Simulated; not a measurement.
# TiH2: a trial structure relaxed

Aim: relax TiH2 from this start, random cell with space group Ccc2 (No. 37), and see where it ends.

Program: an electronic-structure code. Level of theory: DFT PBE, scalar-relativistic, plane waves, PAW. These are calculated values, not measurements.

## (1) The structure to begin with

The structure is orthorhombic, space group Ccc2 (No. 37). Conventional cell: a = 4.573 Å, b = 5.066 Å, c = 3.867 Å, α = 90.00°, β = 90.00°, γ = 90.00°. Ti (site symmetry 2) has 2 H at 1.38 Å as nearest neighbours. Around H (site symmetry 1) lie 1 Ti at 1.38 Å.

Structure file:

```xyz
6
Lattice="2.2864 -2.5331 0.0000 2.2864 2.5331 0.0000 0.0000 0.0000 3.8672" Properties=species:S:1:pos:R:3 pbc="T T T"
Ti    1.1432   -1.2666    0.9668
Ti    1.1432    1.2666    2.9004
H     0.8607    0.0000    0.4834
H     3.7121    0.0000    0.4834
H     0.8607    0.0000    2.4170
H     3.7121    0.0000    2.4170
```

## (2) A loose first relaxation

Contents of input.yaml:

```yaml
crystal:
  lattice:
    - [2.2863943936, -2.5331287583, 0.0]
    - [2.2863943936, 2.5331287583, 0.0]
    - [0.0, 0.0, 3.8672120493]
  atoms:
    - { symbol: Ti, position: [0.5, 0.0, 0.25] }
    - { symbol: Ti, position: [0.0, 0.5, 0.75] }
    - { symbol: H, position: [0.1882185863, 0.1882185863, 0.125] }
    - { symbol: H, position: [0.8117814137, 0.8117814137, 0.125] }
    - { symbol: H, position: [0.1882185863, 0.1882185863, 0.625] }
    - { symbol: H, position: [0.8117814137, 0.8117814137, 0.625] }
basis:
  ecutwfc: 420
kpoints:
  mp_grid: { grid: [6, 6, 4] }
hamiltonian:
  xc: pbe
scf:
  occupations: { method: gaussian, width: 0.1 }
  lower_state_search: "off"
output:
  forces: true
  stress: true
  eigenvalues: true
relax:
  adjacent_minimum: "off"
  f_tol: 0.04
  max_steps: 70
  cell: { stress_tol: 0.4 }
```

On the command line:

```bash
$ dft run input.yaml --threads 1 --pin off --max-ram 2560MiB --backend cpu --events-out ev --progress --plain --runs-dir out
```

Standard output:

```text
Warning: RAYON_NUM_THREADS=1 ignored (pool sized by the plan → 1); use --threads N
Engine: dft, x86_64-unknown-linux-gnu
Pseudopotentials: kind: paw
Pseudopotential: Ti, paw, valence charge 12, recommended cutoff 420 eV (normal), Ti.paw
Pseudopotential: H, paw, valence charge 1, recommended cutoff 420 eV (normal), H.paw
Functional definition: PBE
  parameter kappa = 0.804
  parameter beta = 0.06672455060314922
  exchange = pbe_x(kappa = kappa, mu = beta*pi^2/3)
  correlation = pbe_c(beta = beta)
Crystal: 6 atoms, lattice volume = 44.796 Å³
Basis set: ecut = 420 eV, 899 PW (Γ), exchange–correlation on 48×48×54 points (8 copies of the dense FFT grid, shifted against one another)
Bands: 20, of which v1, the nominal top of the filled ones, is band 14 counted from 1 (13 counted from 0)
Symmetry: 4 space group operations
Space group: Ccc2 (ITA 37), of the structure as read, at distance tolerance 3.6e-5 Å
k-points: 39 of 144 (time reversal used)
Non-local potential: Ti, projectors of the file, l = 0: 3, l = 1: 2, l = 2: 3, l = 3: 1
Non-local potential: H, projectors of the file, l = 0: 2, l = 1: 1
PAW form: soft (Blöchl's): semilocal exchange-correlation on the pseudo side does not see the compensation charge
PAW one-centre angular grid: Ti, 590 points (default); XC on 64 Gauss nodes
PAW one-centre angular grid: H, 110 points (default); XC on 64 Gauss nodes
Initial density: superposition of atomic densities (neutral atoms: chi_scale 0, normalization atom), corrected by the library's trained network
Initial wavefunctions: pseudopotential atomic-orbital guess
Functional: x = pbe(κ = 0.804, μ = 0.2195149727645171), c = pbe(β = 0.06672455060314922)
SCF iter   1: F=—  HF=-5057.660550 eV  |F-HF|=—  |Δ(HF+E_count)|=         —  Δρ=1.39e-2  dr2=6.38e-2  ethr=1.77e-3  ⟨swp⟩=4.6  Hψ=3140  notcnv=0
preconditioner: auto → Kerker (q_TF=auto, 2.523 Å⁻¹)  [metal: Δε(μ)=0.052 eV  Ē_g=5.529 eV  σ=0.100 eV  W_gap=0.27  n_scr=16 (ndim 8)  ℏωp=19.2 eV  f_vac=0.000  D(μ)=2.76/eV (n_scr^D=28)]
SCF iter   2: F=—  HF=-5057.652701 eV  |F-HF|=—  |Δ(HF+E_count)|=   7.85e-3  Δρ=7.77e-3  dr2=2.35e-2  ethr=2.28e-4  ⟨swp⟩=1.0  Hψ=1092  notcnv=0
SCF iter   3: F=—  HF=-5057.649416 eV  |F-HF|=—  |Δ(HF+E_count)|=   3.29e-3  Δρ=1.40e-3  dr2=1.18e-3  ethr=8.38e-5  ⟨swp⟩=2.4  Hψ=947  notcnv=0
SCF iter   4: F=—  HF=-5057.649255 eV  |F-HF|=—  |Δ(HF+E_count)|=   1.60e-4  Δρ=3.23e-4  dr2=3.56e-5  ethr=4.21e-6  ⟨swp⟩=2.0  Hψ=907  notcnv=0
SCF iter   5: F=—  HF=-5057.649180 eV  |F-HF|=—  |Δ(HF+E_count)|=   7.51e-5  Δρ=5.32e-5  dr2=9.91e-7  ethr=1.27e-7  ⟨swp⟩=2.3  Hψ=1024  notcnv=0
SCF iter   6: F=-5057.649180 eV  HF=-5057.649180 eV  |F-HF|=2.41e-9  |Δ(HF+E_count)|=   2.65e-7  Δρ=1.27e-5  dr2=5.98e-8  ethr=3.57e-10  ⟨swp⟩=6.8  Hψ=3222  notcnv=0
SCF 1 converged in 6 iterations: F = -5057.649180 eV  dr2 = 5.98e-8
relax step   1: F+E_penalty+E_count = -5057.64918043 eV  Δ(F+E_penalty+E_count) = +0.000e0 eV  max|allowed force component| = 6.924e0 eV/Å  Δτ_max = 0.0000 Å  P = +35.630 GPa  Ω = 44.796 Å³  (6 SCF iters, dr2 threshold 1.00e-7 eV, accepted)
Crystal: 6 atoms, lattice volume = 44.803 Å³
Basis set: ecut = 420 eV, 887 PW (Γ), exchange–correlation on 48×48×54 points (8 copies of the dense FFT grid, shifted against one another)
Initial density: handed on by an earlier stage of this run
Initial wavefunctions: those handed on with the density
iter 1 solved again at ethr=2.63e-3 eV; its pass at ethr=3.10e-3 eV (dr2=7.35e-1 eV) is discarded
SCF iter   1: F=—  HF=-5061.526317 eV  |F-HF|=—  |Δ(HF+E_count)|=         —  Δρ=4.85e-2  dr2=7.32e-1  ethr=2.63e-3  ⟨swp⟩=1.0  Hψ=4751  notcnv=0
preconditioner: auto → Kerker (q_TF=auto, 2.523 Å⁻¹)  [metal: Δε(μ)=0.065 eV  Ē_g=5.845 eV  σ=0.100 eV  W_gap=0.35  n_scr=16 (ndim 8)  ℏωp=19.2 eV  f_vac=0.000  D(μ)=1.80/eV (n_scr^D=18)]
SCF iter   2: F=—  HF=-5061.375695 eV  |F-HF|=—  |Δ(HF+E_count)|=   1.51e-1  Δρ=2.54e-2  dr2=2.05e-1  ethr=2.61e-3  ⟨swp⟩=2.3  Hψ=1142  notcnv=0
SCF iter   3: F=—  HF=-5061.320838 eV  |F-HF|=—  |Δ(HF+E_count)|=   5.49e-2  Δρ=3.97e-3  dr2=6.25e-3  ethr=7.31e-4  ⟨swp⟩=2.0  Hψ=1189  notcnv=0
SCF iter   4: F=—  HF=-5061.319487 eV  |F-HF|=—  |Δ(HF+E_count)|=   1.35e-3  Δρ=9.27e-4  dr2=3.24e-4  ethr=2.23e-5  ⟨swp⟩=2.1  Hψ=1083  notcnv=0
SCF iter   5: F=—  HF=-5061.319414 eV  |F-HF|=—  |Δ(HF+E_count)|=   7.30e-5  Δρ=2.42e-4  dr2=2.18e-5  ethr=1.16e-6  ⟨swp⟩=2.3  Hψ=1074  notcnv=0
SCF iter   6: F=—  HF=-5061.319418 eV  |F-HF|=—  |Δ(HF+E_count)|=   3.97e-6  Δρ=5.46e-5  dr2=9.61e-7  ethr=7.77e-8  ⟨swp⟩=2.6  Hψ=1184  notcnv=0
SCF iter   7: F=-5061.319418 eV  HF=-5061.319418 eV  |F-HF|=1.34e-8  |Δ(HF+E_count)|=   2.68e-7  Δρ=1.15e-5  dr2=4.63e-8  ethr=2.14e-9  ⟨swp⟩=5.4  Hψ=3245  notcnv=0
the search or the solves at the SCF's close seem to have found levels that the self-consistency loop had missed (the run counts 1). By its estimate they hold under 1e-12 electrons; where the run keeps them, the occupations were computed again with them
SCF 2 converged in 7 iterations: F = -5061.319418 eV  dr2 = 4.63e-8
relax step   2: F+E_penalty+E_count = -5061.31941833 eV  Δ(F+E_penalty+E_count) = -3.670e0 eV  max|allowed force component| = 3.102e0 eV/Å  Δτ_max = 0.1995 Å  P = +19.344 GPa  Ω = 44.803 Å³  energy of the carried Pulay correction = -1.066e-5 eV  (7 SCF iters, dr2 threshold 6.00e-7 eV, accepted)
Crystal: 6 atoms, lattice volume = 44.597 Å³
Basis set: ecut = 420 eV, 871 PW (Γ), exchange–correlation on 48×48×54 points (8 copies of the dense FFT grid, shifted against one another)
iter 1 solved again at ethr=1.42e-3 eV; its pass at ethr=3.10e-3 eV (dr2=3.97e-1 eV) is discarded
SCF iter   1: F=—  HF=-5063.157772 eV  |F-HF|=—  |Δ(HF+E_count)|=         —  Δρ=3.55e-2  dr2=3.98e-1  ethr=1.42e-3  ⟨swp⟩=1.0  Hψ=4821  notcnv=0
preconditioner: auto → Kerker (q_TF=auto, 2.525 Å⁻¹)  [metal: Δε(μ)=0.034 eV  Ē_g=5.745 eV  σ=0.100 eV  W_gap=0.19  n_scr=16 (ndim 8)  ℏωp=19.3 eV  f_vac=0.000  D(μ)=1.30/eV (n_scr^D=6)]
SCF iter   2: F=—  HF=-5063.083407 eV  |F-HF|=—  |Δ(HF+E_count)|=   7.44e-2  Δρ=2.02e-2  dr2=1.41e-1  ethr=1.42e-3  ⟨swp⟩=2.0  Hψ=983  notcnv=0
SCF iter   3: F=—  HF=-5063.044599 eV  |F-HF|=—  |Δ(HF+E_count)|=   3.88e-2  Δρ=2.12e-3  dr2=1.95e-3  ethr=5.04e-4  ⟨swp⟩=2.0  Hψ=1248  notcnv=0
SCF iter   4: F=—  HF=-5063.044378 eV  |F-HF|=—  |Δ(HF+E_count)|=   2.21e-4  Δρ=6.68e-4  dr2=1.32e-4  ethr=6.96e-6  ⟨swp⟩=2.4  Hψ=1179  notcnv=0
SCF iter   5: F=—  HF=-5063.044411 eV  |F-HF|=—  |Δ(HF+E_count)|=   3.26e-5  Δρ=1.95e-4  dr2=1.33e-5  ethr=4.71e-7  ⟨swp⟩=2.7  Hψ=1226  notcnv=0
SCF iter   6: F=-5063.044410 eV  HF=-5063.044410 eV  |F-HF|=1.47e-7  |Δ(HF+E_count)|=   8.80e-7  Δρ=4.00e-5  dr2=4.84e-7  ethr=2.14e-9  ⟨swp⟩=4.3  Hψ=4024  notcnv=0
SCF 3 converged in 6 iterations: F = -5063.044410 eV  dr2 = 4.84e-7
relax step   3: F+E_penalty+E_count = -5063.04440999 eV  Δ(F+E_penalty+E_count) = -1.725e0 eV  max|allowed force component| = 1.813e0 eV/Å  Δτ_max = 0.1775 Å  P = +7.641 GPa  Ω = 44.597 Å³  energy of the carried Pulay correction = +3.030e-4 eV  (6 SCF iters, dr2 threshold 6.00e-7 eV, accepted)
[... 11 lines left out ...]
relax step   4: F+E_penalty+E_count = -5063.90646145 eV  Δ(F+E_penalty+E_count) = -8.621e-1 eV  max|allowed force component| = 1.826e0 eV/Å  Δτ_max = 0.1293 Å  P = +3.515 GPa  Ω = 43.216 Å³  energy of the carried Pulay correction = +2.447e-3 eV  (6 SCF iters, dr2 threshold 6.00e-7 eV, accepted)
[... 11 lines left out ...]
relax step   5: F+E_penalty+E_count = -5064.35962174 eV  Δ(F+E_penalty+E_count) = -4.532e-1 eV  max|allowed force component| = 8.582e-1 eV/Å  Δτ_max = 0.1694 Å  P = +0.334 GPa  Ω = 43.558 Å³  energy of the carried Pulay correction = +1.910e-3 eV  (6 SCF iters, dr2 threshold 6.00e-7 eV, accepted)
[... 11 lines left out ...]
relax step   6: F+E_penalty+E_count = -5064.59944549 eV  Δ(F+E_penalty+E_count) = -2.398e-1 eV  max|allowed force component| = 2.213e-1 eV/Å  Δτ_max = 0.1952 Å  P = -0.273 GPa  Ω = 43.186 Å³  energy of the carried Pulay correction = +2.494e-3 eV  (6 SCF iters, dr2 threshold 6.00e-7 eV, accepted)
[... 12 lines left out ...]
relax step   7: F+E_penalty+E_count = -5064.63321284 eV  Δ(F+E_penalty+E_count) = -3.377e-2 eV  max|allowed force component| = 7.668e-3 eV/Å  Δτ_max = 0.1266 Å  P = +0.103 GPa  Ω = 42.768 Å³  energy of the carried Pulay correction = +3.158e-3 eV  (6 SCF iters, dr2 threshold 6.00e-7 eV, accepted)
[... 12 lines left out ...]
relax step   8: F+E_penalty+E_count = -5064.63807278 eV  Δ(F+E_penalty+E_count) = -4.860e-3 eV  max|allowed force component| = 2.074e-3 eV/Å  Δτ_max = 0.0272 Å  P = +0.036 GPa  Ω = 42.827 Å³  energy of the carried Pulay correction = +3.063e-3 eV  (6 SCF iters, dr2 threshold 6.00e-7 eV, accepted)
Basis set: ecut = 420 eV, 839 PW (Γ), exchange–correlation on 48×48×48 points (8 copies of the dense FFT grid, shifted against one another)
Initial wavefunctions: pseudopotential atomic-orbital guess (no wavefunctions were taken with the density)
iter 1 solved again at ethr=5.25e-8 eV; its pass at ethr=3.10e-3 eV (dr2=1.47e-5 eV) is discarded
SCF iter   1: F=—  HF=-5064.641020 eV  |F-HF|=—  |Δ(HF+E_count)|=         —  Δρ=6.99e-4  dr2=1.44e-5  ethr=5.25e-8  ⟨swp⟩=2.3  Hψ=5098  notcnv=0
preconditioner: auto → Kerker (q_TF=auto, 2.542 Å⁻¹)  [metal: Δε(μ)=0.048 eV  Ē_g=5.951 eV  σ=0.100 eV  W_gap=0.25  n_scr=10 (ndim 8)  ℏωp=19.7 eV  f_vac=0.000  D(μ)=1.73/eV (n_scr^D=18)]
SCF iter   2: F=—  HF=-5064.641430 eV  |F-HF|=—  |Δ(HF+E_count)|=   4.11e-4  Δρ=3.69e-4  dr2=4.57e-6  ethr=5.13e-8  ⟨swp⟩=2.0  Hψ=956  notcnv=0
SCF iter   3: F=—  HF=-5064.641521 eV  |F-HF|=—  |Δ(HF+E_count)|=   9.06e-5  Δρ=2.56e-5  dr2=5.71e-8  ethr=1.63e-8  ⟨swp⟩=2.0  Hψ=1012  notcnv=0
SCF iter   4: F=—  HF=-5064.641519 eV  |F-HF|=—  |Δ(HF+E_count)|=   1.62e-6  Δρ=5.54e-6  dr2=3.69e-9  ethr=2.04e-10  ⟨swp⟩=2.1  Hψ=1254  notcnv=0
iter 5 did not close the SCF: its close was put off for the readings that it lacked (scf_convergence_deferred on its scf_iter line)
SCF iter   5: F=-5064.641519 eV  HF=-5064.641519 eV  |F-HF|=5.28e-11  |Δ(HF+E_count)|=   1.40e-8  Δρ=6.47e-7  dr2=1.09e-10  ethr=1.32e-11  ⟨swp⟩=2.0  Hψ=1016  notcnv=0
SCF iter   6: F=-5064.641519 eV  HF=-5064.641519 eV  |F-HF|=1.82e-12  |Δ(HF+E_count)|=  9.37e-11  Δρ=1.50e-7  dr2=6.09e-12  ethr=1.00e-12  ⟨swp⟩=2.0  Hψ=2249  notcnv=0
SCF 9 converged in 6 iterations: F = -5064.641519 eV  dr2 = 6.09e-12
relax step   9: F+E_penalty+E_count = -5064.64151930 eV  Δ(F+E_penalty+E_count) = -3.447e-3 eV  max|allowed force component| = 1.043e-3 eV/Å  Δτ_max = 0.0000 Å  P = +0.116 GPa  Ω = 42.827 Å³  stress off target by 3.81e-1 GPa  SCF on the basis re-selected at this cell (its energy is not comparable with the rows above)  (6 SCF iters)
basis re-selected at this cell: Δ(F+E_penalty+E_count) = -3.447e-3 eV, ΔP = +0.080 GPa vs the last step (what re-selecting the basis moved, of the pressure what is left beyond the Pulay correction that the steps carried, after the strain that the cell walked since its last selection, with what the two solves' SCF thresholds leave and, on support functions, any second-order correction that the steps lacked; it is no measure of the basis error at this ecutwfc). The dense FFT grid was sized anew with the basis: this SCF ran on 24×24×24 points, the steps before it on 24×24×27, so part of this shift can come from that change (see relax.cell in the input reference). This SCF's stress stands 3.81e-1 GPa from its target on what of the cell is left free (relax.cell.stress_tol is 4.00e-1 GPa) and its largest allowed force component is 1.04e-3 eV/Å (relax.f_tol is 4.00e-2 eV/Å): within both
SCF converged after 6 iterations
Free energy (F): -5064.641519 eV
Harris-Foulkes:  -5064.641519 eV  (|F-HF|=1.82e-12)
Internal energy: -5064.632860 eV  (E = F + TS)
E sigma→0 (E₀):  -5064.637190 eV
Entropy (-TS):   -0.008659 eV (-1.443 meV/atom)
Fermi energy:    12.074360 eV
--- Per-component energies (eV) ---
  E_band       = -343.087921
  E_kinetic    = 604.545234
  E_local      = -1736.153939  (includes V_loc(G=0)·N_el)
  E_nonlocal   = 20.238727
  E_hartree    = 703.428718
  E_xc         = -234.349319
  E_vxc        = -295.206232  (∫ρ·V_xc dr)
  E_paw        = -2096.695724  (= ΣΔE_a)
  E_vpaw       = -343.364175  (= ΣTr[D̂ρ^β])
  E_aug_tail   = -0.005025  (compensation charges beyond the density's cutoff)
  E_ewald      = -2325.641533
  E_smearing   = -0.008659  (= −TS)
  E_closure    = -0.000000  (closes the sum)
  Σ components = -5064.641519   (vs F -5064.641519, Δ=0.00e0)
--- Forces (eV/Å), atoms counted from 1 ---
  atom   1  Ti    -0.00000000    -0.00000000    -0.00086626
  atom   2  Ti    -0.00000000     0.00000000    -0.00086626
  atom   3  H      0.00104340    -0.00052418     0.00043313
  atom   4  H     -0.00104340     0.00052418     0.00043313
  atom   5  H      0.00104340     0.00052418     0.00043313
  atom   6  H     -0.00104340    -0.00052418     0.00043313
  max |Σ_I F_I| component: 4.41e-9 eV/Å
--- Stress (GPa, compression-positive) ---
        0.381115       0.000000       0.000000
        0.000000       0.119546       0.000000
        0.000000       0.000000      -0.153841
  P = ⅓ Tr σ = 0.1156 GPa (1.156 kbar)
--- Band table (eV; the first three rows and the last of 39) ---
  k-point 0: bands = ["-45.1473", "-45.0418", "-21.5673", "-21.5664", "-21.4368", "-21.2127", "-21.1375", "-21.1342", "0.8822", "5.4505", "9.2354", "11.2765", "11.2926", "11.7214", "12.2148", "12.2258", "12.9056", "13.7632", "14.5450", "14.5601"]
  k-point 1: bands = ["-45.1270", "-45.0523", "-21.5341", "-21.5335", "-21.4750", "-21.3184", "-21.1581", "-21.1557", "1.7963", "5.3996", "9.6404", "9.6469", "9.8761", "12.1113", "12.5623", "12.5745", "12.9592", "13.4249", "14.1668", "15.4170"]
  k-point 2: bands = ["-45.0848", "-45.0848", "-21.4960", "-21.4960", "-21.4678", "-21.4678", "-21.1826", "-21.1826", "3.9313", "3.9313", "8.8394", "8.8394", "11.4784", "11.4784", "12.2413", "12.2413", "13.1026", "13.1026", "14.2733", "14.2733"]
  k-point 38: bands = ["-45.0783", "-45.0783", "-21.5587", "-21.5587", "-21.4563", "-21.4563", "-21.2161", "-21.2161", "5.8630", "5.8630", "6.6262", "6.6262", "10.8566", "10.8566", "13.6493", "13.6493", "14.0658", "14.0658", "15.7197", "15.7197"]
--- Relaxed structure (8 steps of the walk, 8 accepted, 1 SCFs on fresh bases) ---
  F+E_penalty+E_count = -5064.64151930 eV   max|allowed force component| = 1.043e-3 eV/Å   (the final SCF, on the basis selected at the relaxed cell)
  cell:  # Å, volume = 42.8268 Å³
    - [2.5332487207609575, -2.537997611997071, 0.0]
    - [2.5332487207609575, 2.537997611997071, 0.0]
    - [0.0, 0.0, 3.330556782161101]
  atoms:
    - { symbol: Ti, position: [0.5, 0.0, 0.16668642201564757] }
    - { symbol: Ti, position: [0.0, 0.5, 0.6666864220156471] }
    - { symbol: H, position: [0.00041693383377672255, 0.25096423318478667, 0.1666567889921762] }
    - { symbol: H, position: [0.999583066166223, 0.7490357668152132, 0.1666567889921762] }
    - { symbol: H, position: [0.25096423318478667, 0.0004169338337766948, 0.6666567889921761] }
    - { symbol: H, position: [0.7490357668152132, 0.999583066166223, 0.6666567889921761] }
```

Run time: 44 s. Hardware: 1 thread of Intel Xeon Platinum 8259CL at 2.50GHz (Skylake/Cascade Lake), shared host; peak memory 0.4 GiB.

Relaxation path:

| step | energy from step 1 (eV/cell) | largest force component (eV/Å) | pressure (GPa) | volume (Å³) |
| --- | --- | --- | --- | --- |
| 1 | 0.0000 | 6.9236 | 35.63 | 44.80 |
| 2 | -3.6702 | 3.1019 | 19.34 | 44.80 |
| 3 | -5.3952 | 1.8128 | 7.64 | 44.60 |
| 4 | -6.2573 | 1.8260 | 3.51 | 43.22 |
| 5 | -6.7104 | 0.8582 | 0.33 | 43.56 |
| 6 | -6.9503 | 0.2213 | -0.27 | 43.19 |
| 7 | -6.9840 | 0.0077 | 0.10 | 42.77 |
| 8 | -6.9889 | 0.0021 | 0.04 | 42.83 |
| 9 | -6.9923 | 0.0010 | 0.12 | 42.83 |

Step 1 is the start. Step 9 repeats the geometry before it on a plane-wave basis chosen anew for that cell, so its energy need not be comparable with the rows above.

Lengths and angles in the start's conventional setting:

|  | before | after | change |
| --- | --- | --- | --- |
| a (Å) | 4.573 | 5.066 | +10.8 % |
| b (Å) | 5.066 | 5.076 | +0.2 % |
| c (Å) | 3.867 | 3.331 | -13.9 % |
| volume (Å³/atom) | 7.47 | 7.14 | -4.4 % |
| shortest distance (Å) | 1.385 | 1.786 | +29.0 % |
| space group (0.01 Å) | Ccc2 | Cccm | changed |

(Continued in part 2 of 2.)
